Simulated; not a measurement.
# ZnF3: a trial structure relaxed, part 3 of 3

Where does this trial cell of ZnF3 go when cell and atoms are let free?

DFT PBE, scalar-relativistic, plane waves, PAW. The steps go on from the part before.

## 5. Final relaxation

The end of the coarse run is made exact in the group found at a tolerance of 0.06 Å and reduced to its primitive cell. 

Input file input.yaml:

```yaml
crystal:
  lattice:
    - [3.8522538352, 0.0, 0.0]
    - [0.0, 6.314457605, 0.0]
    - [0.0, 0.0, 7.7419027022]
  atoms:
    - { symbol: Zn, position: [0.0, 0.0, 0.2512064295] }
    - { symbol: Zn, position: [0.0, 0.0, 0.7487935705] }
    - { symbol: Zn, position: [0.0, 0.5, 0.0] }
    - { symbol: F, position: [0.5, 0.0, 0.2595543316] }
    - { symbol: F, position: [0.0, 0.0, 0.0] }
    - { symbol: F, position: [0.0, 0.0, 0.5] }
    - { symbol: F, position: [0.0, 0.6941436233, 0.2084758796] }
    - { symbol: F, position: [0.0, 0.3058563767, 0.2084758796] }
    - { symbol: F, position: [0.5, 0.0, 0.7404456684] }
    - { symbol: F, position: [0.0, 0.6941436233, 0.7915241204] }
    - { symbol: F, position: [0.0, 0.3058563767, 0.7915241204] }
    - { symbol: F, position: [0.5, 0.5, 0.0] }
basis:
  ecutwfc: 420
kpoints:
  mp_grid: { grid: [10, 6, 6] }
hamiltonian:
  xc: pbe
scf:
  occupations: { method: gaussian, width: 0.1 }
output:
  forces: true
  stress: true
  eigenvalues: true
  write_density: true
  write_potential: true
  elf: true
  volumetric_format: npy
relax:
  adjacent_minimum: "off"
  f_tol: 0.01
  max_steps: 80
  cell: { stress_tol: 0.05 }
```

Launch:

```
$ dft run input.yaml --threads 1 --pin off --max-ram 2560MiB --backend cpu --events-out ev --progress --plain --runs-dir out
```

Output:

```text
Warning: RAYON_NUM_THREADS=1 ignored (pool sized by the plan → 1); use --threads N
Engine: dft, x86_64-unknown-linux-gnu
Pseudopotentials: kind: paw
Pseudopotential: Zn, paw, valence charge 12, recommended cutoff 420 eV (normal), Zn.paw
Pseudopotential: F, paw, valence charge 7, recommended cutoff 420 eV (normal), F.paw
Functional definition: PBE
  parameter kappa = 0.804
  parameter beta = 0.06672455060314922
  exchange = pbe_x(kappa = kappa, mu = beta*pi^2/3)
  correlation = pbe_c(beta = beta)
Crystal: 12 atoms, lattice volume = 188.321 Å³
Basis set: ecut = 420 eV, 3689 PW (Γ), exchange–correlation on 54×90×108 points (8 copies of the dense FFT grid, shifted against one another)
Bands: 62, of which v1, the nominal top of the filled ones, is band 50 counted from 1 (49 counted from 0)
Symmetry: 8 space group operations
Space group: Pmmm (ITA 47), of the structure as read, at distance tolerance 5.7e-5 Å
k-points: 96 of 360
Non-local potential: Zn, projectors of the file, l = 0: 2, l = 1: 2, l = 2: 3, l = 3: 1
Non-local potential: F, projectors of the file, l = 0: 2, l = 1: 2, l = 2: 1
PAW form: soft (Blöchl's): semilocal exchange-correlation on the pseudo side does not see the compensation charge
PAW one-centre angular grid: Zn, 590 points (default); XC on 64 Gauss nodes
PAW one-centre angular grid: F, 110 points (default); XC on 64 Gauss nodes
Initial density: superposition of atomic densities (neutral atoms: chi_scale 0, normalization atom), corrected by the library's trained network
Initial wavefunctions: pseudopotential atomic-orbital guess
Functional: x = pbe(κ = 0.804, μ = 0.2195149727645171), c = pbe(β = 0.06672455060314922)
SCF iter   1: F=—  HF=-17226.739565 eV  |F-HF|=—  |Δ(HF+E_count)|=         —  Δρ=2.39e-2  dr2=7.51e-1  ethr=1.77e-3  ⟨swp⟩=5.7  Hψ=23527  notcnv=0  defer=162
preconditioner: auto → LDOS  [metal: Δε(μ)=0.011 eV  Ē_g=16.156 eV  σ=0.100 eV  W_gap=0.06  n_scr=44 (ndim 8)  ℏωp=26.9 eV  f_vac=0.328  D(μ)=6.35/eV (n_scr^D=44)  β→1.0]
SCF iter   2: F=—  HF=-17226.642379 eV  |F-HF|=—  |Δ(HF+E_count)|=   9.72e-2  Δρ=1.37e-2  dr2=1.97e-1  ethr=7.58e-4  ⟨swp⟩=3.0  Hψ=7624  notcnv=0  defer=556
SCF iter   3: F=—  HF=-17226.652549 eV  |F-HF|=—  |Δ(HF+E_count)|=   1.02e-2  Δρ=1.14e-2  dr2=1.52e-1  ethr=1.99e-4  ⟨swp⟩=3.0  Hψ=10711  notcnv=0  defer=556
SCF iter   4: F=—  HF=-17226.633903 eV  |F-HF|=—  |Δ(HF+E_count)|=   1.86e-2  Δρ=6.55e-3  dr2=6.41e-2  ethr=1.53e-4  ⟨swp⟩=2.0  Hψ=9369  notcnv=0  defer=556
SCF iter   5: F=—  HF=-17226.632800 eV  |F-HF|=—  |Δ(HF+E_count)|=   1.10e-3  Δρ=2.57e-3  dr2=1.11e-2  ethr=6.47e-5  ⟨swp⟩=2.0  Hψ=7134  notcnv=0  defer=538
SCF iter   6: F=—  HF=-17226.633088 eV  |F-HF|=—  |Δ(HF+E_count)|=   2.89e-4  Δρ=1.27e-3  dr2=2.88e-3  ethr=1.12e-5  ⟨swp⟩=2.6  Hψ=8810  notcnv=0  defer=538
SCF iter   7: F=—  HF=-17226.633028 eV  |F-HF|=—  |Δ(HF+E_count)|=   6.01e-5  Δρ=7.76e-4  dr2=1.07e-3  ethr=2.91e-6  ⟨swp⟩=1.0  Hψ=5408  notcnv=0  defer=538
SCF iter   8: F=—  HF=-17226.633000 eV  |F-HF|=—  |Δ(HF+E_count)|=   2.84e-5  Δρ=4.77e-4  dr2=4.57e-4  ethr=1.08e-6  ⟨swp⟩=1.9  Hψ=5635  notcnv=0  defer=538
SCF iter   9: F=—  HF=-17226.632959 eV  |F-HF|=—  |Δ(HF+E_count)|=   4.11e-5  Δρ=2.21e-4  dr2=7.89e-5  ethr=4.62e-7  ⟨swp⟩=1.0  Hψ=5408  notcnv=0  defer=538
SCF iter  10: F=—  HF=-17226.633200 eV  |F-HF|=—  |Δ(HF+E_count)|=   2.41e-4  Δρ=9.83e-5  dr2=1.87e-5  ethr=7.97e-8  ⟨swp⟩=2.0  Hψ=8144  notcnv=0  defer=538
SCF iter  11: F=—  HF=-17226.633199 eV  |F-HF|=—  |Δ(HF+E_count)|=   1.10e-6  Δρ=5.85e-5  dr2=6.10e-6  ethr=1.89e-8  ⟨swp⟩=1.0  Hψ=5499  notcnv=0  defer=538
SCF iter  12: F=—  HF=-17226.633198 eV  |F-HF|=—  |Δ(HF+E_count)|=   7.31e-7  Δρ=2.42e-5  dr2=1.19e-6  ethr=6.16e-9  ⟨swp⟩=1.3  Hψ=5451  notcnv=0  defer=538
SCF iter  13: F=-17226.633198 eV  HF=-17226.633198 eV  |F-HF|=8.46e-8  |Δ(HF+E_count)|=   7.13e-8  Δρ=7.26e-6  dr2=8.32e-8  ethr=1.01e-10  ⟨swp⟩=14.1  Hψ=44539  notcnv=0
SCF 1 converged in 13 iterations: F = -17226.633198 eV  dr2 = 8.32e-8
relax step   1: F+E_penalty+E_count = -17226.63319825 eV  Δ(F+E_penalty+E_count) = +0.000e0 eV  max|allowed force component| = 1.056e-1 eV/Å  Δτ_max = 0.0000 Å  P = +0.068 GPa  Ω = 188.321 Å³  (13 SCF iters, dr2 threshold 1.00e-7 eV, accepted)
[... from here on, the SCF cycles and remarks between the steps are left out ...]
relax step   2: F+E_penalty+E_count = -17226.63439865 eV  Δ(F+E_penalty+E_count) = -1.200e-3 eV  max|allowed force component| = 8.589e-2 eV/Å  Δτ_max = 0.0026 Å  P = +0.032 GPa  Ω = 188.325 Å³  energy of the carried Pulay correction = -1.496e-5 eV  (7 SCF iters, dr2 threshold 6.96e-7 eV, accepted)
relax step   3: F+E_penalty+E_count = -17226.63858192 eV  Δ(F+E_penalty+E_count) = -4.183e-3 eV  max|allowed force component| = 1.834e-2 eV/Å  Δτ_max = 0.0120 Å  P = +0.097 GPa  Ω = 187.777 Å³  energy of the carried Pulay correction = +2.247e-3 eV  (9 SCF iters, dr2 threshold 4.61e-7 eV, accepted)
relax step   4: F+E_penalty+E_count = -17226.63683902 eV  Δ(F+E_penalty+E_count) = +1.743e-3 eV  max|allowed force component| = 5.639e-3 eV/Å  Δτ_max = 0.0015 Å  P = -0.081 GPa  Ω = 188.215 Å³  energy of the carried Pulay correction = +4.360e-4 eV  (9 SCF iters, dr2 threshold 5.60e-8 eV, accepted)
relax step   5: F+E_penalty+E_count = -17226.63779260 eV  Δ(F+E_penalty+E_count) = -9.536e-4 eV  max|allowed force component| = 6.853e-4 eV/Å  Δτ_max = 0.0008 Å  P = -0.000 GPa  Ω = 187.999 Å³  energy of the carried Pulay correction = +1.328e-3 eV  (7 SCF iters, dr2 threshold 2.12e-8 eV, accepted)
relax step   6: F+E_penalty+E_count = -17226.63668445 eV  Δ(F+E_penalty+E_count) = +1.108e-3 eV  max|allowed force component| = 6.698e-4 eV/Å  Δτ_max = 0.0000 Å  P = -0.013 GPa  Ω = 187.999 Å³  stress off target by 5.24e-2 GPa  SCF on the basis re-selected at this cell (its energy is not comparable with the rows above)  (9 SCF iters)
relax step   7: F+E_penalty+E_count = -17226.63694805 eV  Δ(F+E_penalty+E_count) = -2.636e-4 eV  max|allowed force component| = 6.265e-4 eV/Å  Δτ_max = 0.0008 Å  P = -0.000 GPa  Ω = 187.940 Å³  energy of the carried Pulay correction = +2.444e-4 eV  (9 SCF iters, dr2 threshold 6.86e-9 eV, accepted)
relax step   8: F+E_penalty+E_count = -17226.63675958 eV  Δ(F+E_penalty+E_count) = +1.885e-4 eV  max|allowed force component| = 6.317e-4 eV/Å  Δτ_max = 0.0000 Å  P = -0.002 GPa  Ω = 187.940 Å³  stress off target by 6.80e-3 GPa  SCF on the basis re-selected at this cell (its energy is not comparable with the rows above)  (9 SCF iters)
basis re-selected at this cell: Δ(F+E_penalty+E_count) = +1.885e-4 eV, ΔP = -0.001 GPa vs the last step (what re-selecting the basis moved, of the pressure what is left beyond the Pulay correction that the steps carried, after the strain that the cell walked since its last selection, with what the two solves' SCF thresholds leave and, on support functions, any second-order correction that the steps lacked; it is no measure of the basis error at this ecutwfc). This SCF's stress stands 6.80e-3 GPa from its target on what of the cell is left free (relax.cell.stress_tol is 5.00e-2 GPa) and its largest allowed force component is 6.32e-4 eV/Å (relax.f_tol is 1.00e-2 eV/Å): within both
WARN: The output density's exchange-correlation potential varies sharply where the density is thin. Do not read a vacuum level from v_tot or v_xc, or from such a field of the output density. On a cell that repeats whose density bears no net charge and no dipole along the vacuum's axis use v_es (v_loc + v_h of the components); under efield.dipole_correction with no amplitude use v_es + v_field, which holds any external_charges[].barrier, or the levels of the report's work_function block, which leave it out; under a non-zero efield.amplitude the vacuum is tilted and has no level; on a cell that repeats and bears such a dipole with no correction it is tilted too, and efield.dipole_correction with no amplitude gives each side of its ramp a level where efield: is served; in a cell that repeats whose density bears a net charge (total_charge, or a fill off its count) it is curved and has none; of a slab under crystal.periodic whose density bears no net charge use v_es, which has a level on each side, short of where the two are joined; of another it falls or rises all the way out and has none; of a slab beside external_charges read slab_vacuum_level instead, which it has where they leave it neutral. The grid or the basis barely resolves most such structure, and the values can differ between equally converged runs; as a rule a tighter scf.convergence.dr2_threshold does not remove it. Where the density itself ripples (under the LDA too) a higher basis.ecutwfc lessens it. The files hold the spikes' plane waves up to the density's cutoff. Files: v_tot_of_output_density and the like, and their columns of v_z.tsv (output.write_potential); v_xc_of_output_density and the like, and their columns of v_comp_z.tsv (output.write_potential_components). Measured: with its Gaussian average of σ = 0.25 Å subtracted twice, the exchange-correlation potential is over 0.1 eV at 816 of the grid points where the equally averaged density (valence and model cores) is under 1e-3 e/Å³, and 1.68 eV at the most among them, at an averaged density of 9.7e-4 e/Å³. The input density's (outcome.potential() and, of a run that writes arrays, v_tot and v_xc) is over 0.1 eV, so measured, at 816 points of its own thin density, 1.68 eV at the most. See output.write_potential in the manual, Limitations
SCF converged after 9 iterations
Free energy (F): -17226.636760 eV
Harris-Foulkes:  -17226.636760 eV  (|F-HF|=4.73e-11)
Internal energy: -17226.584999 eV  (E = F + TS)
E sigma→0 (E₀):  -17226.610879 eV
Entropy (-TS):   -0.051760 eV (-4.313 meV/atom)
Fermi energy:    -1.469371 eV
--- Per-component energies (eV) ---
  E_band       = -718.354679
  E_kinetic    = 2230.545656
  E_local      = -14762.442452  (includes V_loc(G=0)·N_el)
  E_nonlocal   = 2503.318467
  E_hartree    = 6073.933442
  E_xc         = -1119.628872
  E_vxc        = -1063.545224  (∫ρ·V_xc dr)
  E_paw        = -7281.959047  (= ΣΔE_a)
  E_vpaw       = -1774.115666  (= ΣTr[D̂ρ^β])
  E_aug_tail   = 0.017555  (compensation charges beyond the density's cutoff)
  E_ewald      = -4870.369749
  E_smearing   = -0.051760  (= −TS)
  E_closure    = 0.000000  (closes the sum)
  Σ components = -17226.636760   (vs F -17226.636760, Δ=0.00e0)
--- Forces (eV/Å), atoms counted from 1 ---
  atom   1  Zn     0.00000000     0.00000000    -0.00032386
  atom   2  Zn    -0.00000000    -0.00000000     0.00032386
  atom   3  Zn    -0.00000000     0.00000000     0.00000000
  atom   4  F      0.00000000    -0.00000000    -0.00063168
  atom   5  F      0.00000000     0.00000000     0.00000000
  atom   6  F      0.00000000    -0.00000000     0.00000000
  atom   7  F      0.00000000    -0.00001970    -0.00007008
  atom   8  F     -0.00000000     0.00001970    -0.00007008
  atom   9  F     -0.00000000     0.00000000     0.00063168
  atom  10  F      0.00000000    -0.00001970     0.00007008
  atom  11  F     -0.00000000     0.00001970     0.00007008
  atom  12  F     -0.00000000     0.00000000     0.00000000
  max |Σ_I F_I| component: 8.67e-19 eV/Å
--- Stress (GPa, compression-positive) ---
        0.000740      -0.000000       0.000000
       -0.000000       0.001005       0.000000
        0.000000       0.000000      -0.006803
  P = ⅓ Tr σ = -0.0017 GPa (-0.017 kbar)
--- Band table (eV; the first three rows and the last of 96) ---
  k-point 0: bands = ["-22.4494", "-21.9486", "-21.9108", "-21.8829", "-21.5514", "-21.5458", "-21.4507", "-21.4289", "-21.4135", "-7.5630", "-6.9912", "-6.6072", "-6.1547", "-5.9526", "-5.9389", "-5.7972", "-5.7772", "-5.7582", "-5.6839", "-5.3636", "-5.3269", "-5.2876", "-5.2866", "-5.1533", "-5.1257", "-5.0234", "-4.6477", "-4.6381", "-4.2954", "-4.0537", "-3.6190", "-3.3986", "-3.0679", "-3.0483", "-2.8519", "-2.4841", "-2.4686", "-2.4208", "-2.2876", "-2.2019", "-2.1516", "-2.1457", "-2.1218", "-2.0857", "-2.0833", "-1.9825", "-1.9539", "-1.9447", "-1.7216", "-1.6879", "-1.5414", "4.5390", "7.3466", "7.8488", "8.9256", "9.9337", "10.3534", "11.7438", "11.7544", "12.2032", "12.7144", "14.0683"]
[... 3 lines left out ...]
--- Relaxed structure (6 steps of the walk, 6 accepted, 2 SCFs on fresh bases) ---
  F+E_penalty+E_count = -17226.63675958 eV   max|allowed force component| = 6.317e-4 eV/Å   (the final SCF, on the basis selected at the relaxed cell)
  cell:  # Å, volume = 187.9403 Å³
    - [3.8645629952692415, -3.842640620109236e-34, -3.1711874486786585e-33]
    - [-4.177017286694988e-34, 6.316777434735986, -2.6520823063261493e-34]
    - [-6.373158604911453e-33, -3.2516115331180885e-34, 7.698814513113979]
  atoms:
    - { symbol: Zn, position: [-1.1778557986698865e-35, -1.430846268868994e-21, 0.2501891754659651] }
    - { symbol: Zn, position: [-2.430049094643532e-34, -1.4308462688690568e-21, 0.7498108245340346] }
    - { symbol: Zn, position: [1.0188169248626968e-34, 0.5, 4.0845983966156565e-21] }
    - { symbol: F, position: [0.49999999999999994, -1.4308462688689882e-21, 0.25837286173671553] }
    - { symbol: F, position: [-1.861379641720383e-35, -1.430846268869023e-21, 4.0845983966156565e-21] }
    - { symbol: F, position: [-1.5863853797926283e-34, -1.4308462688690393e-21, 0.4999999999999999] }
    - { symbol: F, position: [4.444252838321515e-34, 0.693717411835401, 0.21050576084632477] }
    - { symbol: F, position: [4.616103937519437e-34, 0.3062825881645988, 0.21050576084632477] }
    - { symbol: F, position: [0.49999999999999994, -1.4308462688690453e-21, 0.7416271382632844] }
    - { symbol: F, position: [-1.5239065090611355e-34, 0.693717411835401, 0.7894942391536749] }
    - { symbol: F, position: [-2.5862747509856683e-34, 0.3062825881645988, 0.7894942391536749] }
    - { symbol: F, position: [0.49999999999999994, 0.5, 4.084598396615657e-21] }
```

It took 7.4 min on 1 thread of Intel Xeon Platinum 8488C (Sapphire Rapids), shared host; peak memory 0.99 GiB.

Relaxation path:

| step | E - E(step 1) (eV/cell) | largest force component (eV/Å) | pressure (GPa) | volume (Å³) |
| --- | --- | --- | --- | --- |
| 1 | 0.0000 | 0.1056 | 0.07 | 188.32 |
| 2 | -0.0012 | 0.0859 | 0.03 | 188.32 |
| 3 | -0.0054 | 0.0183 | 0.10 | 187.78 |
| 4 | -0.0036 | 0.0056 | -0.08 | 188.22 |
| 5 | -0.0046 | 0.0007 | 0.00 | 188.00 |
| 6 | -0.0035 | 0.0007 | -0.01 | 188.00 |
| 7 | -0.0037 | 0.0006 | 0.00 | 187.94 |
| 8 | -0.0036 | 0.0006 | 0.00 | 187.94 |

Step 1 is the start. Steps 6, 8 each repeat the geometry before them on a plane-wave basis chosen anew, so the energy can jump there without any move.

|  | before | after | change |
| --- | --- | --- | --- |
| a (Å) | 3.852 | 3.865 | +0.3 % |
| b (Å) | 6.314 | 6.317 | 0.0 % |
| c (Å) | 7.742 | 7.699 | -0.6 % |
| volume (Å³/atom) | 15.69 | 15.66 | -0.2 % |
| shortest distance (Å) | 1.926 | 1.923 | -0.1 % |
| space group (0.01 Å) | Pmmm | Pmmm | same |

The run keeps the 8 symmetry operations of the start, so it could not have lowered the symmetry.

Density in a lattice plane of the grid's cell (edges 6.32 and 7.70 Å, at 0.000 of the third edge), which holds Zn and F.

Values in e/Å³, 12 rows by 10 columns:
```
 1.81  0.45  0.13  0.34  0.53  1.74  0.53  0.34  0.13  0.45
 1.90  0.46  1.01  7.30  1.36  0.17  1.36  7.30  1.01  0.46
42.48  1.75  1.11  8.07  1.42  0.10  1.42  8.07  1.11  1.75
 1.53  0.41  0.14  0.27  0.11  0.03  0.11  0.27  0.14  0.41
 1.83  0.45  0.04  0.01  0.01  0.00  0.01  0.01  0.04  0.45
13.10  1.76  0.07  0.01  0.00  0.00  0.00  0.01  0.07  1.76
 1.83  0.45  0.04  0.01  0.01  0.00  0.01  0.01  0.04  0.45
 1.53  0.41  0.14  0.27  0.11  0.03  0.11  0.27  0.14  0.41
42.48  1.75  1.11  8.07  1.42  0.10  1.42  8.07  1.11  1.75
 1.90  0.46  1.01  7.30  1.36  0.17  1.36  7.30  1.01  0.46
 1.81  0.45  0.13  0.34  0.53  1.74  0.53  0.34  0.13  0.45
13.97  1.84  0.08  0.09  1.84 46.06  1.84  0.09  0.08  1.84
```
Columns run along the first of these edges and rows up along the second, over one cell in 10 and 12 even steps from the bottom left corner. Atoms in the plane (fractional): Zn at (1.00, 0.25), Zn at (1.00, 0.75), Zn at (0.50, 0.00), F at (1.00, 0.00), F at (1.00, 0.50), F at (0.69, 0.21), F at (0.31, 0.21), F at (0.69, 0.79), F at (0.31, 0.79).

ELF in the same plane.

Ten even steps from '0' (0.00) to '9' (0.82):
```
89830011100011100389
65202675111115762025
11116999720279996111
00128857940497588210
00027989940499897200
00114899720279984110
11100355300035530011
65310001000001000135
89951000000000001599
58973000000000003798
89951000000000001599
65310001000001000135
11100355300035530011
00114899720279984110
00027989940499897200
00128857940497588210
11116999720279996111
65202675111115762025
89830011100011100389
48960001000001000698
```
Columns run along the first of these edges and rows up along the second, over one cell in 20 and 20 even steps from the bottom left corner. Atoms in the plane (fractional): Zn at (1.00, 0.25), Zn at (1.00, 0.75), Zn at (0.50, 0.00), F at (1.00, 0.00), F at (1.00, 0.50), F at (0.69, 0.21), F at (0.31, 0.21), F at (0.69, 0.79), F at (0.31, 0.79).

Both are smooth fields of the valence electrons: close to the nuclei they are not physical.

The highest ELF values outside the cores: 0.85 beside F, off the lines to its neighbours, 0.6 Å from F; 0.84 in the shell around F, 0.6 Å from F.

## 6. Summary of results

The summary covers parts 1 to 3. Changes of volume or cell count from the first structure of part 1.

| quantity | value |
| --- | --- |
| symmetry at the end (tolerance 0.05 Å) | space group Pmmm (No. 47) |
| conventional cell | a = 3.865 Å, b = 6.317 Å, c = 7.699 Å, α = 90.00°, β = 90.00°, γ = 90.00° |
| volume | 15.66 Å³/atom |
| energy over the elements (uncorrected; H, N, O, F and Cl as molecules) | -1.60 eV/atom |
| gap on the mesh | none (metal) |

In words: The space group Pmmm (No. 47) is kept, and the volume per atom grows by 7.8 % from the first guess. It lies below the elements, which doesn't yet make it stable: competing phases were not computed in this session. No finished test with a distortion of lower symmetry is shown, so the end may be a saddle point. Some metallic runs here have no spin polarisation while others do, so their energies compare only roughly. Other magnetic orders were not searched.
